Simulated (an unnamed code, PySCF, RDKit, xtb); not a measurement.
# TaN3H5F: which of the isomers drawn lies lowest?

A sample of isomers of TaN3H5F is drawn. Aim: find which of them has the lowest free energy at 298.15 K, then its properties. The sample is small against all isomers, and the most stable one of this formula need not be in it. One structure proposed beforehand is put among the starts (marked given), to see whether the search confirms or beats it.

The funnel: GFN2-xTB relaxations, single points with a density functional, relaxations at PBE0-D4/def2-SVP, harmonic vibrations (at GFN2-xTB), and a last energy at a higher level. All values are calculated.

1 further run of the same task is left out (set aside as unsound or not needed).

### Step 1. Candidates

Isomers were drawn by moving bonds and hydrogen atoms under normal valences; this is a sample, not all of them. O–O, O–halogen and N–halogen bonds and N–N–N chains are not drawn. That gives 1 candidate.

| label | SMILES | spin |
| --- | --- | --- |
| c218 | [NH]=[Ta]([NH2])([NH2])[F] | singlet |

Candidates are built by distance geometry, with a force field where one applies, in up to four conformers (letters a to d). 6 more come from a given structure, shaken or with two atoms exchanged.

### Step 2. Search with GFN2-xTB

All 8 starts are relaxed the same way. One of them, c821 (given structure shaken), in full:

start.xyz reads:

```xyz
10
c821
F     -0.824817    -0.675931    -2.454372
N     -1.869589     2.045495    -0.813011
N     -0.919878    -1.951855     1.069301
N      1.639885     1.060212     0.031789
Ta    -0.526134    -0.061230    -0.176403
H     -1.837258     1.944743    -0.419588
H     -0.660378    -1.182109     1.899032
H      0.994976    -1.684161     1.024958
H      1.772552     0.794331    -0.281743
H      2.096512     0.524917     0.359486
```

The run is started by

```console
$ xtb start.xyz --gfn 2 --opt
```

The log of the run, cut to the lines that bear on the results:

```text
* xtb version 6.7.1
[...]
          :  # basis functions                  31          :
[...]
          :  # electrons                        32          :
[...]
          :  Hamiltonian                  GFN2-xTB          :
[...]
          :  net charge                          0          :
          :  unpaired electrons                  0          :
[...]
   *** convergence criteria satisfied after 91 iterations ***
[...]
   *** GEOMETRY OPTIMIZATION CONVERGED AFTER 55 ITERATIONS ***
[...]
   *** convergence criteria satisfied after 3 iterations ***
[...]
         ::                     SUMMARY                     ::
         :::::::::::::::::::::::::::::::::::::::::::::::::::::
         :: total energy             -17.987983430094 Eh    ::
         :: gradient norm              0.000455136364 Eh/a0 ::
         :: HOMO-LUMO gap              3.457326452218 eV    ::
         ::.................................................::
         :: SCC energy               -18.121308729237 Eh    ::
         :: -> isotropic ES            0.082286889058 Eh    ::
         :: -> anisotropic ES          0.004489339662 Eh    ::
         :: -> anisotropic XC          0.000029789979 Eh    ::
         :: -> dispersion             -0.005162640069 Eh    ::
         :: repulsion energy           0.133325299144 Eh    ::
         :: add. restraining           0.000000000000 Eh    ::
         :: total charge              -0.000000000000 e     ::
         :::::::::::::::::::::::::::::::::::::::::::::::::::::
[...]
        16        2.0000           -0.3691199             -10.0443 (HOMO)
        17                         -0.2420655              -6.5869 (LUMO)
[...]
     #   Z          covCN         q      C6AA      α(0)
     1   9          0.658    -0.429    13.919     4.404
     2   7          1.631    -0.457    32.644     8.420
     3   7          2.489    -0.458    32.089     8.412
     4   7          2.489    -0.458    32.090     8.413
     5  73          2.985     0.900   286.106    36.839
     6   1          0.861     0.205     1.081     1.628
     7   1          0.862     0.180     1.212     1.724
     8   1          0.866     0.168     1.286     1.776
     9   1          0.866     0.168     1.285     1.776
    10   1          0.862     0.180     1.211     1.724
[...]
     #   Z sym  total        # sym  WBO       # sym  WBO       # sym  WBO
 ---------------------------------------------------------------------------
     1   9      1.022 --     5      0.885
     2   7      3.358 --     5      2.287     6      0.889
     3   7      3.190 --     5      1.144     7      0.929     8      0.926
     4   7      3.190 --     5      1.145    10      0.929     9      0.926
     5  73      5.680 --     2      2.287     4      1.145     3      1.144
                             1      0.885
     6   1      0.958 --     2      0.889
     7   1      0.967 --     3      0.929
     8   1      0.972 --     3      0.926
     9   1      0.972 --     4      0.926
    10   1      0.967 --     4      0.929
 ---------------------------------------------------------------------------
[...]
molecular dipole:
                 x           y           z       tot (Debye)
 q only:        0.472       0.267       1.277
   full:        1.250      -0.758       0.763       4.191
molecular quadrupole (traceless):
[...]
          | TOTAL ENERGY              -17.987983430094 Eh   |
          | GRADIENT NORM               0.000455136364 Eh/α |
          | HOMO-LUMO GAP               3.457326452218 eV   |
           -------------------------------------------------
[...]
```

### Step 3. The minima found

8 of the 8 relaxations converged; 5 ended on a minimum already found. 3 distinct structures remain:

| label | start | SMILES after | spin | energy (kcal/mol) |
| --- | --- | --- | --- | --- |
| c715 | altered | [NH]=[Ta]([NH2])([NH2])[F] | singlet | 0.0 |
| c045 | altered | [NH2][N]1[NH2][TaH]1[F] ‡ | singlet | 10.6 |
| c082 | altered | [NH][N]([NH2])[TaH2][F] ‡ | singlet | 29.5 |

‡ marks the bonded skeleton alone, with all bonds drawn single: no Lewis structure was assigned that passes a check against the bond lengths.

### Step 4. Single points on the low minima

A choice of the minima (the low ones first, few conformers of a pattern, up to a cap) and the lowest that fell apart get a single point at r2SCAN-D4/def2-SVP on the tight-binding geometry. The lowest singlets are also tried as triplets at the same geometry (label ending in t). The first, c715:

input.yaml reads:

```yaml
crystal:
  periodic: [false, false, false]
  atoms:
    - {symbol: F, position_ang: [-0.250064, -0.792994, -2.191054]}
    - {symbol: "N", position_ang: [-1.606252, 1.321899, -0.314410]}
    - {symbol: "N", position_ang: [-0.571794, -1.200395, 0.959419]}
    - {symbol: N, position_ang: [1.397998, 1.153041, -0.270474]}
    - {symbol: Ta, position_ang: [-0.290026, 0.122204, -0.502256]}
    - {symbol: H, position_ang: [-2.382704, 1.969515, -0.319407]}
    - {symbol: H, position_ang: [-1.270064, -1.226748, 1.693011]}
    - {symbol: H, position_ang: [0.051639, -1.989244, 1.109935]}
    - {symbol: H, position_ang: [1.543108, 2.134330, -0.064619]}
    - {symbol: H, position_ang: [2.314147, 0.713087, -0.297244]}
basis:
  gaussian: {orbitals: def2-SVP}
scf: {lower_state_search: off}
output: {orbitals: {seedname: orbitals}}
hamiltonian: {xc: r2scan, dispersion: d4}
```

The run is started by

```console
$ dft run input.yaml --threads 2 --pin off --max-ram 5220MiB --events-out events.jsonl --progress --plain --runs-dir runs
```

The log of the run, cut to the lines that bear on the results:

```text
Warning: RAYON_NUM_THREADS=2 ignored (pool sized by the plan → 2); use --threads N
Functional definition: r2SCAN
  name "r2SCAN"
[...]
1258 factors; their error is unknown
[...]
mean field -8816.45260121 eV, -323.9986570882 hartree, gradient 4.7e-6 eV, S^2 0.000000; 0 other end points of the search recorded, 0 dependent functions left out
reference -8816.45262310 eV, -323.9986578927 hartree; 24, 24 occupied and 89, 89 virtual orbitals, 1258 factors
Total energy: -8816.50341704 eV, -324.0005245356 hartree
Checks for a lower state left out: stability, starts, cluster_reference, orbital_swaps, neighbouring_geometries, increment
```

Run time: 2.8 s. Hardware: 2 threads of Arm Neoverse V1, shared host; peak memory 0.14 GiB.

Relative energies in kcal/mol, each column from its lowest structure that stays in one piece:

| label | SMILES | spin | GFN2-xTB | r2SCAN-D4/def2-SVP |
| --- | --- | --- | --- | --- |
| c715 | [NH]=[Ta]([NH2])([NH2])[F] | singlet | 0.0 | 0.0 |
| c715t | [NH]=[Ta]([NH2])([NH2])[F] | triplet | – | 113.0 |
| c045t | [NH2][N]1[NH2][TaH]1[F] ‡ | triplet | – | 148.9 |
| c045 | [NH2][N]1[NH2][TaH]1[F] ‡ | singlet | 10.6 | 156.1 |
| c082t | [NH][N]([NH2])[TaH2][F] ‡ | triplet | – | 180.9 |
| c082 | [NH][N]([NH2])[TaH2][F] ‡ | singlet | 29.5 | 186.4 |

‡ marks the bonded skeleton alone, with all bonds drawn single: no Lewis structure was assigned that passes a check against the bond lengths.

### Step 5. Refinement at PBE0-D4/def2-SVP

3 candidates are relaxed at PBE0-D4/def2-SVP (chosen among the lowest in one piece, with other spins of them). The first, c715:

input.yaml reads:

```yaml
basis:
  gaussian:
    orbitals: def2-SVP
crystal:
  periodic: [false, false, false]
  atoms:
    - {symbol: F, position_ang: [-0.250064, -0.792994, -2.191054]}
    - {symbol: "N", position_ang: [-1.606252, 1.321899, -0.314410]}
    - {symbol: N, position_ang: [-0.571794, -1.200395, 0.959419]}
    - {symbol: "N", position_ang: [1.397998, 1.153041, -0.270474]}
    - {symbol: Ta, position_ang: [-0.290026, 0.122204, -0.502256]}
    - {symbol: H, position_ang: [-2.382704, 1.969515, -0.319407]}
    - {symbol: H, position_ang: [-1.270064, -1.226748, 1.693011]}
    - {symbol: H, position_ang: [0.051639, -1.989244, 1.109935]}
    - {symbol: H, position_ang: [1.543108, 2.134330, -0.064619]}
    - {symbol: H, position_ang: [2.314147, 0.713087, -0.297244]}
hamiltonian:
  xc: pbe0
  dispersion: d4
scf:
  lower_state_search: off
relax:
  f_tol: 0.006
```

The run is started by

```console
$ dft run input.yaml --threads 2 --pin off --max-ram 5220MiB --events-out events.jsonl --progress --plain --runs-dir runs
```

The log of the run:

```text
Warning: RAYON_NUM_THREADS=2 ignored (pool sized by the plan → 2); use --threads N
The last accepted step is kept in runs//last_step.txt (removed where the run ends without a failure and the disk answers)
Functional definition: PBE0
  name "PBE0"
  parameter a = 0.25
  parameter kappa = 0.804
  parameter beta = 0.06672455060314922
  exchange = (1 - a)*pbe_x(kappa = kappa, mu = beta*pi^2/3) + a*exact_x
  correlation = pbe_c(beta = beta)
these checks for a lower state are left out or cut short: stability, starts, cluster_reference, orbital_swaps, neighbouring_geometries, increment
1236 factors; integrals over basis functions are off by at most 5.1e-4 eV
mean field evaluation 1: about -8791.3669 eV, gradient 9.9e1 eV
mean field evaluation 2: about -8693.0171 eV, gradient 2.2e2 eV
mean field evaluation 4: about -8810.1481 eV, gradient 1.9e1 eV
mean field evaluation 8: about -8810.9990 eV, gradient 5.4e-1 eV
mean field evaluation 16: about -8810.9996 eV, gradient 4.6e-5 eV
mean field -8810.99955983 eV, -323.7982615136 hartree, gradient 8.7e-6 eV, S^2 0.000000; 0 other end points of the search recorded, 0 dependent functions left out
the calculation of the forces begins
reference -8810.99960874 eV, -323.7982633112 hartree; 24, 24 occupied and 89, 89 virtual orbitals, 1236 factors
relax step   1: F+E_penalty+E_count = -8811.17434507 eV  Δ(F+E_penalty+E_count) = +0.000e0 eV  max|allowed force component| = 1.001e0 eV/Å  Δτ_max = 0.0000 Å  (16 SCF iters, accepted)
these checks for a lower state are left out or cut short: stability, starts, cluster_reference, orbital_swaps, neighbouring_geometries, increment
1236 factors; integrals over basis functions are off by at most 5.1e-4 eV
mean field -8811.02506585 eV, -323.7991988428 hartree, gradient 2.4e-6 eV, S^2 0.000000; 0 other end points of the search recorded, 0 dependent functions left out
the calculation of the forces begins
reference -8811.02511467 eV, -323.7992006368 hartree; 24, 24 occupied and 89, 89 virtual orbitals, 1236 factors
relax step   2: F+E_penalty+E_count = -8811.20185510 eV  Δ(F+E_penalty+E_count) = -2.751e-2 eV  max|allowed force component| = 2.805e-1 eV/Å  Δτ_max = 0.0711 Å  (19 SCF iters, accepted)
these checks for a lower state are left out or cut short: stability, starts, cluster_reference, orbital_swaps, neighbouring_geometries, increment
1236 factors; integrals over basis functions are off by at most 5.2e-4 eV
mean field evaluation 32: about -8811.0298 eV, gradient 2.1e-6 eV
mean field -8811.02979394 eV, -323.7993725969 hartree, gradient 2.5e-6 eV, S^2 0.000000; 0 other end points of the search recorded, 0 dependent functions left out
the calculation of the forces begins
reference -8811.02984285 eV, -323.7993743940 hartree; 24, 24 occupied and 89, 89 virtual orbitals, 1236 factors
relax step   3: F+E_penalty+E_count = -8811.20630855 eV  Δ(F+E_penalty+E_count) = -4.453e-3 eV  max|allowed force component| = 2.012e-1 eV/Å  Δτ_max = 0.0350 Å  (22 SCF iters, accepted)
[... 5 lines left out ...]
relax step   4: F+E_penalty+E_count = -8811.20837909 eV  Δ(F+E_penalty+E_count) = -2.071e-3 eV  max|allowed force component| = 1.004e-1 eV/Å  Δτ_max = 0.0121 Å  (22 SCF iters, accepted)
[... 5 lines left out ...]
relax step   5: F+E_penalty+E_count = -8811.20945274 eV  Δ(F+E_penalty+E_count) = -1.074e-3 eV  max|allowed force component| = 3.869e-2 eV/Å  Δτ_max = 0.0115 Å  (22 SCF iters, accepted)
[... 5 lines left out ...]
relax step   6: F+E_penalty+E_count = -8811.20939360 eV  Δ(F+E_penalty+E_count) = +5.914e-5 eV  max|allowed force component| = 6.138e-2 eV/Å  Δτ_max = 0.0198 Å  (23 SCF iters, rejected (line search))
[... 5 lines left out ...]
relax step   7: F+E_penalty+E_count = -8811.20983295 eV  Δ(F+E_penalty+E_count) = -3.802e-4 eV  max|allowed force component| = 1.779e-2 eV/Å  Δτ_max = 0.0074 Å  (23 SCF iters, accepted)
these checks for a lower state are left out or cut short: stability, starts, cluster_reference, orbital_swaps, neighbouring_geometries, increment
1236 factors; integrals over basis functions are off by at most 5.2e-4 eV
mean field evaluation 64: about -8811.0333 eV, gradient 2.7e-1 eV
mean field -8811.03345550 eV, -323.7995071568 hartree, gradient 2.5e-6 eV, S^2 0.000000; 0 other end points of the search recorded, 0 dependent functions left out
the calculation of the forces begins
reference -8811.03350445 eV, -323.7995089555 hartree; 24, 24 occupied and 89, 89 virtual orbitals, 1236 factors
relax step   8: F+E_penalty+E_count = -8811.20992910 eV  Δ(F+E_penalty+E_count) = -9.615e-5 eV  max|allowed force component| = 4.426e-3 eV/Å  Δτ_max = 0.0068 Å  (24 SCF iters, accepted)
Total energy: -8811.20997804 eV, -323.8059942403 hartree
Atom 0 at    -0.290314    -0.765946    -2.203310 Å, force    -0.000663    -0.001697    -0.004426 eV/Å
Atom 1 at    -1.577729     1.312481    -0.287204 Å, force     0.001066    -0.000524    -0.000391 eV/Å
Atom 2 at    -0.554557    -1.202583     0.943225 Å, force     0.001160    -0.000425    -0.001556 eV/Å
Atom 3 at     1.397676     1.129313    -0.274631 Å, force     0.000053    -0.001792    -0.000799 eV/Å
Atom 4 at    -0.292730     0.120164    -0.510495 Å, force    -0.001905     0.002268     0.002549 eV/Å
Atom 5 at    -2.366334     1.944916    -0.340775 Å, force    -0.002288     0.001385    -0.000535 eV/Å
Atom 6 at    -1.263982    -1.168762     1.668257 Å, force    -0.000321    -0.000889     0.001909 eV/Å
Atom 7 at     0.079005    -1.978127     1.126137 Å, force    -0.000042    -0.000609     0.001655 eV/Å
Atom 8 at     1.484793     2.114439    -0.046504 Å, force     0.001504     0.001131     0.000772 eV/Å
Atom 9 at     2.320160     0.698800    -0.271799 Å, force     0.001438     0.001152     0.000823 eV/Å
Dipole moment:     0.300647     0.000066     0.481967 e Å
Checks for a lower state left out: stability, starts, cluster_reference, orbital_swaps, neighbouring_geometries, increment
```

Run time: 23 s. Hardware: 2 threads of Arm Neoverse V1, shared host; peak memory 0.23 GiB.

Energy change by step (eV): 0.0000, -0.0275, -0.0320, -0.0340, -0.0351, -0.0350, -0.0355, -0.0356.

After the run. Bond lengths: F1–Ta5 1.911 Å, N2–Ta5 1.767 Å, N3–Ta5 1.983 Å, N4–Ta5 1.983 Å, N2–H6 1.012 Å, N3–H7 1.015 Å, N3–H8 1.018 Å, N4–H9 1.015 Å, N4–H10 1.018 Å. Some angles: F1–Ta5–N2 115.2°, F1–Ta5–N3 109.9°, F1–Ta5–N4 109.9°, N2–Ta5–N3 105.2°, N2–Ta5–N4 105.2°, N3–Ta5–N4 111.4°, Ta5–N2–H6 168.9°, Ta5–N3–H7 126.4°, Ta5–N3–H8 123.9°, Ta5–N4–H9 126.4°.

### Step 6. After refinement

| label | spin | r2SCAN-D4/def2-SVP (kcal/mol) | PBE0-D4/def2-SVP, relaxed (kcal/mol) | time |
| --- | --- | --- | --- | --- |
| c715 | singlet | 0.0 | 0.0 | 23 s |
| c715t | triplet | 113.0 | 71.0 | 4.6 min |
| c045t | triplet | 148.9 | 130.7 | 2.7 min |

c715: Bond lengths: F1–Ta5 1.911 Å, N2–Ta5 1.767 Å, N3–Ta5 1.983 Å, N4–Ta5 1.983 Å, N2–H6 1.012 Å, N3–H7 1.015 Å, N3–H8 1.018 Å, N4–H9 1.015 Å, N4–H10 1.018 Å. Some angles: F1–Ta5–N2 115.2°, F1–Ta5–N3 109.9°, F1–Ta5–N4 109.9°, N2–Ta5–N3 105.2°, N2–Ta5–N4 105.2°, N3–Ta5–N4 111.4°, Ta5–N2–H6 168.9°, Ta5–N3–H7 126.4°, Ta5–N3–H8 123.9°, Ta5–N4–H9 126.4°.

c715t: Bond lengths: F1–Ta5 1.909 Å, N2–Ta5 1.967 Å, N3–Ta5 1.987 Å, N4–Ta5 1.985 Å, N2–H6 1.021 Å, N3–H7 1.022 Å, N3–H8 1.018 Å, N4–H9 1.017 Å, N4–H10 1.021 Å. Some angles: F1–Ta5–N2 111.1°, F1–Ta5–N3 127.5°, F1–Ta5–N4 109.1°, N2–Ta5–N3 98.4°, N2–Ta5–N4 122.5°, N3–Ta5–N4 87.7°, Ta5–N2–H6 144.6°, Ta5–N3–H7 125.3°, Ta5–N3–H8 125.2°, Ta5–N4–H9 125.1°.

c045t: Bond lengths: N2–N3 1.416 Å, N2–N4 1.378 Å, F1–Ta5 1.905 Å, N2–Ta5 1.998 Å, N3–Ta5 2.255 Å, Ta5–H6 1.772 Å, N3–H7 1.025 Å, N3–H8 1.024 Å, N4–H9 1.020 Å, N4–H10 1.021 Å. Some angles: N2–N3–Ta5 61.0°, N3–N2–N4 116.5°, N3–N2–Ta5 80.7°, N4–N2–Ta5 160.6°, F1–Ta5–N2 157.6°, F1–Ta5–N3 130.4°, N2–Ta5–N3 38.3°, N2–N3–H7 114.0°, N2–N3–H8 114.3°, Ta5–N3–H7 121.2°.

### Step 7. Harmonic analysis of the finalists

The lowest few in one piece go on as finalists. In this search the thermal terms come from GFN2-xTB at its own nearest minimum. The first, c715:

start.xyz reads:

```xyz
10
c715
F     -0.290314    -0.765946    -2.203310
N     -1.577729     1.312481    -0.287204
N     -0.554557    -1.202583     0.943225
N      1.397676     1.129313    -0.274631
Ta    -0.292730     0.120164    -0.510495
H     -2.366334     1.944916    -0.340775
H     -1.263982    -1.168762     1.668257
H      0.079005    -1.978127     1.126137
H      1.484793     2.114439    -0.046504
H      2.320160     0.698800    -0.271799
```

The run is started by

```console
$ xtb start.xyz --gfn 2 --ohess tight
```

The log of the run, cut to the lines that bear on the results:

```text
* xtb version 6.7.1
[...]
          :  # basis functions                  31          :
[...]
          :  # electrons                        32          :
[...]
          :  Hamiltonian                  GFN2-xTB          :
[...]
          :  net charge                          0          :
          :  unpaired electrons                  0          :
[...]
   *** convergence criteria satisfied after 15 iterations ***
[...]
   *** GEOMETRY OPTIMIZATION CONVERGED AFTER 10 ITERATIONS ***
[...]
   *** convergence criteria satisfied after 3 iterations ***
[...]
         ::                     SUMMARY                     ::
         :::::::::::::::::::::::::::::::::::::::::::::::::::::
         :: total energy             -17.987984372991 Eh    ::
         :: gradient norm              0.000126479814 Eh/a0 ::
         :: HOMO-LUMO gap              3.460322654037 eV    ::
         ::.................................................::
         :: SCC energy               -18.121210886244 Eh    ::
         :: -> isotropic ES            0.082275171585 Eh    ::
         :: -> anisotropic ES          0.004490250325 Eh    ::
         :: -> anisotropic XC          0.000034521570 Eh    ::
         :: -> dispersion             -0.005162996590 Eh    ::
         :: repulsion energy           0.133226513253 Eh    ::
         :: add. restraining           0.000000000000 Eh    ::
         :: total charge               0.000000000000 e     ::
         :::::::::::::::::::::::::::::::::::::::::::::::::::::
[...]
        16        2.0000           -0.3691293             -10.0445 (HOMO)
        17                         -0.2419645              -6.5842 (LUMO)
[...]
molecular dipole:
                 x           y           z       tot (Debye)
 q only:        0.302       0.419       1.287
   full:        1.236      -0.542       0.942       4.185
molecular quadrupole (traceless):
[...]
          | TOTAL ENERGY              -17.987984373006 Eh   |
          | TOTAL ENTHALPY            -17.917147078502 Eh   |
          | TOTAL FREE ENERGY         -17.961646843827 Eh   |
          | GRADIENT NORM               0.000126432346 Eh/α |
[...]
```

### Step 8. Zero-point energy and free-energy terms

As xtb prints them, at 298.15 K, with its own treatment of low modes:

| label | SMILES | spin | lowest mode (cm⁻¹) | zero-point (kcal/mol) | G − E (kcal/mol) |
| --- | --- | --- | --- | --- | --- |
| c715 | [NH]=[Ta]([NH2])([NH2])[F] | singlet | 120 | 38.0 | 16.5 |
| c715t | [NH]=[Ta]([NH2])([NH2])[F] | triplet | 51 | 37.3 | 15.7 |
| c045t | [NH2][N]1[NH2][TaH]1[F] ‡ | triplet | 61 | 38.9 | 17.4 |

‡ marks the bonded skeleton alone, with all bonds drawn single: no Lewis structure was assigned that passes a check against the bond lengths.

[end of part 1 of 2]
